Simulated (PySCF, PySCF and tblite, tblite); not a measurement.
# C₇H₁₄: conformers and averaged spectra, part 2 of 3

PySCF and tblite. Atoms count from 0. Earlier steps stand in the parts before.

### 6 Couplings, conformer 2: B3LYP/6-31G*+pcJ-1

What the job is given:

```
{"job": {"xc": "B3LYP", "basis": {"default": "6-31G*", "H": "pcJ-1"}, "nuclei": ["H", "F", "P", "Si", "B"], "kind": "j"}, "charge": 0, "multiplicity": 1}
C      1.688268     0.511882    -1.043119
C      1.147918     0.184592     0.347761
C      0.585999    -1.238975     0.427989
C     -0.726767    -1.390906    -0.335480
C     -1.759797    -0.390132     0.171723
C     -1.229024     1.033601     0.040789
C      0.083593     1.188524     0.803916
H      2.115786     1.512503    -1.053895
H      2.467845    -0.195457    -1.318742
H      0.908519     0.467966    -1.797447
H      1.991734     0.251273     1.046318
H      0.410382    -1.486022     1.478293
H      1.323526    -1.945771     0.040678
H     -0.557776    -1.232249    -1.401852
H     -1.103417    -2.408819    -0.210359
H     -2.690262    -0.495676    -0.390841
H     -1.978748    -0.598605     1.221926
H     -1.963110     1.740754     0.434113
H     -1.077205     1.270715    -1.013515
H      0.463898     2.205477     0.682946
H     -0.110283     1.032267     1.868328
```

The program printed:

```text
coarse grid: 16288 points
cycle   1  E = -275.1788268230  dE =  6.145e-01  |g| = 5.408e-01  |ddm| = 3.536e+00
cycle   2  E = -275.1265846174  dE =  5.224e-02  |g| = 7.099e-01  |ddm| = 1.237e+00
cycle   3  E = -275.2614554432  dE = -1.349e-01  |g| = 5.807e-02  |ddm| = 7.453e-01
cycle   4  E = -275.2621523562  dE = -6.969e-04  |g| = 1.870e-02  |ddm| = 7.977e-02
cycle   5  E = -275.2622242678  dE = -7.191e-05  |g| = 7.345e-03  |ddm| = 2.022e-02
cycle   6  E = -275.2622374918  dE = -1.322e-05  |g| = 6.198e-04  |ddm| = 6.535e-03
cycle   7  E = -275.2622375938  dE = -1.019e-07  |g| = 1.713e-04  |ddm| = 9.773e-04
final grid: 153664 points
cycle   8  E = -275.2102040159  dE = -6.462e-05  |g| = 8.631e-03  |ddm| = 3.245e-02
cycle   9  E = -275.2101900763  dE =  1.394e-05  |g| = 1.131e-02  |ddm| = 1.797e-02
cycle  10  E = -275.2102236266  dE = -3.355e-05  |g| = 7.155e-04  |ddm| = 1.111e-02
cycle  11  E = -275.2102237405  dE = -1.138e-07  |g| = 1.906e-04  |ddm| = 9.738e-04
cycle  12  E = -275.2102237483  dE = -7.786e-09  |g| = 6.827e-05  |ddm| = 1.910e-04
cycle  13  E = -275.2102237494  dE = -1.136e-09  |g| = 8.339e-06  |ddm| = 6.379e-05
cycle  14  E = -275.2102237494  dE = -2.012e-11  |g| = 2.291e-06  |ddm| = 1.358e-05
converged SCF energy = -275.2102237494

Indirect spin-spin couplings (Hz)
  i      j    bonds     total        FC       PSO       DSO        SD
  7 H    8 H    2    -14.002   -13.535     2.033    -2.500         -
  7 H    9 H    2    -13.622   -13.218     1.902    -2.306         -
  7 H   10 H    3      4.084     4.109     0.149    -0.175         -
  7 H   11 H    4      1.252     1.736     1.217    -1.701         -
  7 H   12 H    4     -0.282     0.151     1.000    -1.433         -
  7 H   13 H    5     -0.314    -0.082     0.550    -0.782         -
  7 H   14 H    5     -0.532    -0.093     1.057    -1.496         -
  7 H   15 H    6     -0.338    -0.022     0.766    -1.083         -
  7 H   16 H    6     -0.351     0.002     0.874    -1.227         -
  7 H   18 H    5      0.206     0.095    -0.318     0.429         -
  7 H   19 H    4      0.295    -0.186    -1.138     1.618         -
  7 H   20 H    4     -0.330     0.068     0.902    -1.300         -
  8 H    9 H    2    -13.637   -13.233     1.901    -2.304         -
  8 H   10 H    3      4.068     4.094     0.151    -0.178         -
  8 H   11 H    4     -0.330     0.068     0.902    -1.301         -
  8 H   12 H    4      0.293    -0.188    -1.140     1.621         -
  8 H   13 H    5      0.206     0.094    -0.321     0.433         -
  8 H   15 H    6     -0.338    -0.022     0.766    -1.083         -
  8 H   16 H    6     -0.352     0.001     0.873    -1.226         -
  8 H   17 H    5     -0.531    -0.092     1.057    -1.496         -
  8 H   18 H    5     -0.313    -0.082     0.550    -0.781         -
  8 H   19 H    4     -0.279     0.154     1.000    -1.434         -
  8 H   20 H    4      1.258     1.742     1.217    -1.701         -
  9 H   10 H    3     14.476    15.348     1.787    -2.660         -
  9 H   11 H    4     -1.044    -0.506     1.137    -1.675         -
  9 H   12 H    4     -0.357    -0.258     0.137    -0.236         -
  9 H   13 H    5      0.679    -0.189    -2.203     3.071         -
  9 H   14 H    5     -0.305    -0.070     0.558    -0.793         -
  9 H   16 H    6     -0.260     0.067     0.712    -1.039         -
  9 H   17 H    5     -0.303    -0.068     0.558    -0.793         -
  9 H   18 H    5      0.681    -0.186    -2.201     3.068         -
  9 H   19 H    4     -0.355    -0.257     0.134    -0.232         -
  9 H   20 H    4     -1.043    -0.505     1.137    -1.675         -
 10 H   11 H    3      5.310     5.161    -0.174     0.323         -
 10 H   12 H    3      2.565     2.612     0.210    -0.257         -
 10 H   13 H    4     -1.111    -0.607     1.108    -1.611         -
 10 H   15 H    5      0.311     0.831     1.195    -1.715         -
 10 H   18 H    4     -1.112    -0.609     1.108    -1.611         -
 10 H   19 H    3      2.561     2.608     0.210    -0.258         -
 10 H   20 H    3      5.319     5.169    -0.174     0.324         -
 11 H   12 H    2    -13.695   -13.438     1.655    -1.913         -
 11 H   13 H    3     13.352    14.226     1.751    -2.625         -
 11 H   14 H    3      4.267     4.257     0.088    -0.078         -
 11 H   15 H    4     -0.744    -0.294     1.017    -1.467         -
 11 H   16 H    4      0.181    -0.294    -1.124     1.599         -
 11 H   17 H    5     -0.231     0.101     0.737    -1.070         -
 11 H   18 H    5     -0.461     0.009     1.015    -1.485         -
 11 H   19 H    4     -0.552    -0.104     1.033    -1.480         -
 11 H   20 H    4      0.334    -0.114    -1.069     1.517         -
 12 H   13 H    3      3.753     3.749     0.060    -0.056         -
 12 H   14 H    3      3.477     3.537     0.183    -0.243         -
 12 H   15 H    4      1.037     1.514     1.216    -1.693         -
 12 H   16 H    4     -0.726    -0.281     1.008    -1.453         -
 12 H   18 H    5     -0.267     0.087     0.762    -1.116         -
 12 H   19 H    4      1.576     2.088     1.262    -1.773         -
 12 H   20 H    4     -0.553    -0.105     1.033    -1.480         -
 13 H   14 H    2    -13.815   -13.554     1.700    -1.961         -
 13 H   15 H    3      3.696     3.707     0.120    -0.131         -
 13 H   16 H    3     12.759    13.641     1.768    -2.650         -
 13 H   17 H    4     -0.726    -0.275     1.019    -1.470         -
 13 H   18 H    4      0.188    -0.276    -1.143     1.607         -
 13 H   19 H    5     -0.267     0.088     0.761    -1.115         -
 13 H   20 H    5     -0.461     0.009     1.015    -1.485         -
 14 H   15 H    3      3.547     3.637     0.244    -0.334         -
 14 H   16 H    3      3.718     3.737     0.146    -0.164         -
 14 H   17 H    4      1.150     1.632     1.232    -1.715         -
 14 H   18 H    4     -0.726    -0.275     1.019    -1.469         -
 14 H   20 H    5     -0.232     0.101     0.739    -1.072         -
 15 H   16 H    2    -13.395   -13.092     1.753    -2.056         -
 15 H   17 H    3      3.541     3.631     0.244    -0.335         -
 15 H   18 H    3      3.705     3.716     0.119    -0.129         -
 15 H   19 H    4      1.036     1.513     1.216    -1.693         -
 15 H   20 H    4     -0.745    -0.294     1.017    -1.467         -
 16 H   17 H    3      3.725     3.743     0.145    -0.164         -
 16 H   18 H    3     12.759    13.641     1.768    -2.651         -
 16 H   19 H    4     -0.726    -0.281     1.009    -1.454         -
 16 H   20 H    4      0.182    -0.292    -1.121     1.595         -
 17 H   18 H    2    -13.821   -13.560     1.700    -1.961         -
 17 H   19 H    3      3.465     3.526     0.183    -0.244         -
 17 H   20 H    3      4.280     4.269     0.087    -0.076         -
 18 H   19 H    3      3.769     3.765     0.059    -0.054         -
 18 H   20 H    3     13.353    14.227     1.751    -2.625         -
 19 H   20 H    2    -13.711   -13.455     1.655    -1.912         -
```

It took 52 s on 1 thread of Arm Neoverse V1, shared host; peak memory 1.1 GiB.

In short: HOMO -7.89 eV, LUMO 1.21 eV; dipole 0.05 D.

### 7 The ensemble: properties at CAM-B3LYP/pcSseg-1 in chloroform

What the job is given:

```
{"job": {"study": "conf", "smiles": "CC1CCCCC1", "search": {"seed": 5758, "n_embed": 60, "ff_keep": 14, "window": 3.0, "nmax": 7, "temps": [220, 260, 298.15, 340, 380], "t_ref": 298.15, "order": 0.002}, "level": {"nmr": {"xc": "CAM-B3LYP", "basis": "pcSseg-1", "solvent": "chloroform"}, "j": {"xc": "B3LYP", "basis": {"default": "6-31G*", "H": "pcJ-1"}, "nuclei": ["H", "F", "P", "Si", "B"]}}, "kind": "conf"}, "charge": 0, "multiplicity": 1}
C      2.371219    -0.004944     0.433911
C      1.005537    -0.035942    -0.246436
C      0.236821     1.259890     0.015293
C     -1.132278     1.230710    -0.657386
C     -1.943297     0.036338    -0.165302
C     -1.187254    -1.260989    -0.433161
C      0.182083    -1.229651     0.238947
H      2.256177     0.094327     1.511549
H      2.921435    -0.921409     0.231589
H      2.960006     0.836037     0.073893
H      1.156397    -0.136452    -1.327628
H      0.813339     2.110656    -0.355288
H      0.108027     1.388614     1.092813
H     -1.668797     2.158645    -0.447321
H     -1.002660     1.157530    -1.739916
H     -2.120387     0.136925     0.908107
H     -2.914611     0.012783    -0.664158
H     -1.059292    -1.387883    -1.510889
H     -1.762878    -2.112228    -0.062909
H      0.052115    -1.158816     1.321682
H      0.719380    -2.157199     0.027888
```

The program printed:

```text
conformer  sym    E(xTB)   E(DFT)   G(298.15 K)  weight  dipole/D
    1     Cs      0.000    0.000    0.000   0.9451    0.102
    2     Cs      1.513    1.491    1.686   0.0549    0.035

mean shielding (ppm) by class
class atoms           220 K      260 K   298.15 K      340 K      380 K
  0 C  0            159.974    160.076    160.188    160.316    160.439
  1 C  1            147.982    148.075    148.175    148.291    148.402
  2 C  2,6          145.944    146.005    146.072    146.149    146.222
  3 C  3,5          154.562    154.669    154.786    154.921     155.05
  4 C  4             154.64    154.635     154.63    154.623    154.617
  5 H  7,8,9         30.814     30.812      30.81     30.807     30.804
  6 H  10            30.613     30.603     30.591     30.577     30.565
  7 H  11,20           30.1     30.102     30.105     30.108      30.11
  8 H  12,19          30.93     30.919     30.908     30.894     30.882
  9 H  13,18         30.022     30.026      30.03     30.034     30.038
 10 H  14,17         30.513      30.51     30.507     30.503       30.5
 11 H  15            30.641     30.631     30.621     30.609     30.597
 12 H  16            30.081     30.089     30.098     30.108     30.117
```

Wall time 3.2 min (1 thread of Arm Neoverse V1, shared host). This counts the runs that the step sums up.

The search (ETKDG and KDG, MMFF94s, GFN2-xTB) embedded 60 structures, kept 4 distinct ones after the force field and 2 after xTB; 2 were carried on (window 3.0 kcal/mol at the search's own energies). Energies: CAM-B3LYP/pcSseg-1 in chloroform with D3(BJ).

The conformers at 298 K:

```
no.  group  mirror pair  ΔE xTB  ΔE DFT    ΔG  weight (%)  μ (D)     A, B, C (GHz)
  1     Cs           no    0.00    0.00  0.00        94.5   0.10  4.26, 2.22, 1.62
  2     Cs           no    1.51    1.49  1.69         5.5   0.04  3.54, 2.56, 1.95
```

Energies in kcal/mol. ΔG holds xTB vibrations and rotation, symmetry numbers and mirror pairs.

Weights (%) by temperature:

```
no.  220 K  260 K  298 K  340 K  380 K
  1   97.8   96.2   94.5   92.5   90.6
  2    2.2    3.8    5.5    7.5    9.4
```

Other ways of weighting, at the same temperature:

```
                      scheme    1   2  mean μ (D)
             DFT free energy   95   5        0.10
DFT energy, symmetry counted   93   7        0.10
            DFT energy alone   93   7        0.10
xTB energy, symmetry counted   93   7        0.10
             xTB free energy   95   5        0.10
       lowest conformer only  100   0        0.10
               equal weights   50  50        0.07
```

Shifts against references run at the same level (1H TMS 31.76, 13C TMS 185.7 ppm of shielding), by class of atoms, at 298 K:

```
     atoms                       environment  no. 1  no. 2  average
    C2, C6                 sp3 CH2 in a ring   39.9   36.0     39.7
        C1                  sp3 CH in a ring   37.9   32.0     37.6
        C4                 sp3 CH2 in a ring   31.1   31.4     31.1
    C3, C5                 sp3 CH2 in a ring   31.3   24.5     31.0
        C0                     methyl carbon   25.9   19.4     25.6
  H13, H18  hydrogen on an sp3 CH2 in a ring   1.75   1.52     1.73
       H16  hydrogen on an sp3 CH2 in a ring   1.69   1.18     1.66
  H11, H20  hydrogen on an sp3 CH2 in a ring   1.66   1.52     1.66
  H14, H17  hydrogen on an sp3 CH2 in a ring   1.25   1.43     1.25
       H10   hydrogen on an sp3 CH in a ring   1.13   1.81     1.17
       H15  hydrogen on an sp3 CH2 in a ring   1.11   1.71     1.14
H7, H8, H9       hydrogen on a methyl carbon   0.94   1.09     0.95
  H12, H19  hydrogen on an sp3 CH2 in a ring   0.82   1.48     0.85
```

Couplings (Hz, B3LYP/6-31G*+pcJ-1; one pair named for each class), from conformers that hold 100 % of the weight:

```
   pair  bonds  no. 1  no. 2  average
  H7–H8      2  -13.6  -13.8    -13.6
H13–H14      2  -13.5  -13.8    -13.5
H15–H16      2  -13.4  -13.4    -13.4
H11–H12      2  -13.3  -13.7    -13.3
H14–H15      3   12.4    3.5     11.9
H12–H14      3   12.4    3.5     11.9
H10–H12      3   10.8    2.6     10.3
 H7–H10      3    6.5    7.5      6.6
H11–H13      3    3.7   13.3      4.2
H13–H16      3    3.6   12.8      4.1
H12–H13      3    3.6    3.8      3.6
H11–H14      3    3.5    4.3      3.6
H11–H20      4    1.6    0.3      1.5
H13–H18      4    1.2    0.2      1.1
H11–H16      4    1.0    0.2      0.9
H10–H13      4   -0.7   -1.1     -0.7
H11–H15      4   -0.7   -0.7     -0.7
H13–H17      4   -0.7   -0.7     -0.7
H12–H16      4   -0.7   -0.7     -0.7
H11–H19      4   -0.7   -0.6     -0.7
```

Effective distances for nuclear Overhauser effects, ⟨r⁻⁶⟩^(−1/6) over all pairs of two classes (Å): H15···H16 1.77; H11···H12 1.98; H13···H14 1.98; H10···H11 2.47; H14···H16 2.47; H13···H15 2.48; H13···H16 2.51; H10···H14 2.57.

### 8 Shieldings, conformer 1: HF/pcSseg-1 in acetone

What the job is given:

```
{"job": {"xc": "HF", "basis": "pcSseg-1", "solvent": "acetone", "grid": 3, "kind": "nmr", "pop": false}, "charge": 0, "multiplicity": 1}
C      2.371219    -0.004944     0.433911
C      1.005537    -0.035942    -0.246436
C      0.236821     1.259890     0.015293
C     -1.132278     1.230710    -0.657386
C     -1.943297     0.036338    -0.165302
C     -1.187254    -1.260989    -0.433161
C      0.182083    -1.229651     0.238947
H      2.256177     0.094327     1.511549
H      2.921435    -0.921409     0.231589
H      2.960006     0.836037     0.073893
H      1.156397    -0.136452    -1.327628
H      0.813339     2.110656    -0.355288
H      0.108027     1.388614     1.092813
H     -1.668797     2.158645    -0.447321
H     -1.002660     1.157530    -1.739916
H     -2.120387     0.136925     0.908107
H     -2.914611     0.012783    -0.664158
H     -1.059292    -1.387883    -1.510889
H     -1.762878    -2.112228    -0.062909
H      0.052115    -1.158816     1.321682
H      0.719380    -2.157199     0.027888
```

The program printed:

```text
final grid: 236144 points
cycle   1  E = -273.1198436073  dE =  1.651e+00  |g| = 4.366e-01  |ddm| = 3.759e+00
cycle   2  E = -273.1873701850  dE = -6.753e-02  |g| = 1.213e-01  |ddm| = 4.548e-01
cycle   3  E = -273.1922419848  dE = -4.872e-03  |g| = 4.650e-02  |ddm| = 1.654e-01
cycle   4  E = -273.1928355981  dE = -5.936e-04  |g| = 5.376e-03  |ddm| = 4.800e-02
cycle   5  E = -273.1928449481  dE = -9.350e-06  |g| = 1.075e-03  |ddm| = 6.878e-03
cycle   6  E = -273.1928454769  dE = -5.287e-07  |g| = 3.004e-04  |ddm| = 2.046e-03
cycle   7  E = -273.1928455098  dE = -3.297e-08  |g| = 7.265e-05  |ddm| = 4.425e-04
cycle   8  E = -273.1928455129  dE = -3.030e-09  |g| = 1.330e-05  |ddm| = 1.879e-04
cycle   9  E = -273.1928455129  dE = -8.220e-11  |g| = 4.050e-06  |ddm| = 3.088e-05
converged SCF energy = -273.1928455129

GIAO shielding tensors (ppm)
atom      isotropic    diamagn.    paramagn.     s11        s22        s33       span
  0 C      169.502     243.884     -74.382    153.358    161.320    193.827     40.469
  1 C      162.207     244.785     -82.578    157.622    157.876    171.123     13.500
  2 C      159.226     246.149     -86.923    151.276    156.888    169.516     18.239
  3 C      166.529     244.390     -77.861    163.744    167.331    168.512      4.769
  4 C      166.637     244.692     -78.055    163.266    165.905    170.741      7.475
  5 C      166.531     244.386     -77.856    163.745    167.346    168.502      4.757
  6 C      159.225     246.151     -86.927    151.271    156.881    169.523     18.252
  7 H       31.437      29.909       1.528     27.387     29.576     37.349      9.962
  8 H       31.062      29.525       1.537     26.259     28.515     38.412     12.153
  9 H       31.063      29.524       1.539     26.260     28.517     38.413     12.153
 10 H       31.225      32.971      -1.747     27.101     30.269     36.304      9.202
 11 H       30.680      31.961      -1.281     25.295     29.603     37.142     11.847
 12 H       31.421      32.106      -0.685     27.691     30.264     36.307      8.616
 13 H       30.570      30.103       0.467     25.223     28.148     38.340     13.117
 14 H       31.022      30.978       0.044     27.353     28.595     37.118      9.765
 15 H       31.130      30.565       0.565     27.795     28.370     37.224      9.429
 16 H       30.595      29.683       0.912     25.419     27.986     38.379     12.959
 17 H       31.023      30.991       0.031     27.352     28.596     37.119      9.767
 18 H       30.571      30.121       0.449     25.224     28.149     38.340     13.116
 19 H       31.420      32.120      -0.700     27.689     30.265     36.307      8.618
 20 H       30.679      31.977      -1.298     25.294     29.601     37.141     11.847
```

Run time: 16 s. Hardware: 1 thread of Arm Neoverse V1, shared host; peak memory 1 GiB.

This run: HOMO -11.31 eV, LUMO 4.58 eV; dipole 0.10 D.

### 9 Single-point energy, conformer 1: revPBE/cc-pVDZ in acetone

The job, as its differences from that of step 8:

```diff
@@ -1,2 +1,2 @@
-{"job": {"xc": "HF", "basis": "pcSseg-1", "solvent": "acetone", "grid": 3, "kind": "nmr", "pop": false}, "charge": 0, "multiplicity": 1}
+{"job": {"xc": "revPBE", "basis": "cc-pVDZ", "solvent": "acetone", "kind": "sp"}, "charge": 0, "multiplicity": 1}
 C      2.371219    -0.004944     0.433911
```

The program printed:

```text
coarse grid: 16288 points
cycle   1  E = -274.9694548147  dE =  4.494e-01  |g| = 6.281e-01  |ddm| = 8.612e+00
cycle   2  E = -274.8050208000  dE =  1.644e-01  |g| = 1.007e+00  |ddm| = 3.268e+00
cycle   3  E = -275.0869727296  dE = -2.820e-01  |g| = 8.157e-02  |ddm| = 1.852e+00
cycle   4  E = -275.0884523913  dE = -1.480e-03  |g| = 2.810e-02  |ddm| = 1.493e-01
cycle   5  E = -275.0886331400  dE = -1.807e-04  |g| = 7.589e-03  |ddm| = 5.592e-02
cycle   6  E = -275.0886476651  dE = -1.453e-05  |g| = 8.000e-04  |ddm| = 1.361e-02
cycle   7  E = -275.0886477954  dE = -1.302e-07  |g| = 4.116e-04  |ddm| = 1.920e-03
final grid: 153664 points
cycle   8  E = -275.1057110174  dE = -5.837e-05  |g| = 1.756e-02  |ddm| = 1.236e-01
cycle   9  E = -275.1055871618  dE =  1.239e-04  |g| = 2.765e-02  |ddm| = 8.038e-02
cycle  10  E = -275.1057933767  dE = -2.062e-04  |g| = 1.730e-03  |ddm| = 4.886e-02
cycle  11  E = -275.1057940790  dE = -7.022e-07  |g| = 4.465e-04  |ddm| = 2.976e-03
cycle  12  E = -275.1057941283  dE = -4.932e-08  |g| = 5.304e-05  |ddm| = 8.031e-04
cycle  13  E = -275.1057941291  dE = -7.811e-10  |g| = 1.096e-05  |ddm| = 1.174e-04
converged SCF energy = -275.1057941291
```

It took 13 s on 1 thread of Arm Neoverse V1, shared host; peak memory 0.74 GiB.

Key values: HOMO -6.58 eV, LUMO 1.33 eV; dipole 0.10 D.

(Part 2 of 3 ends here.)
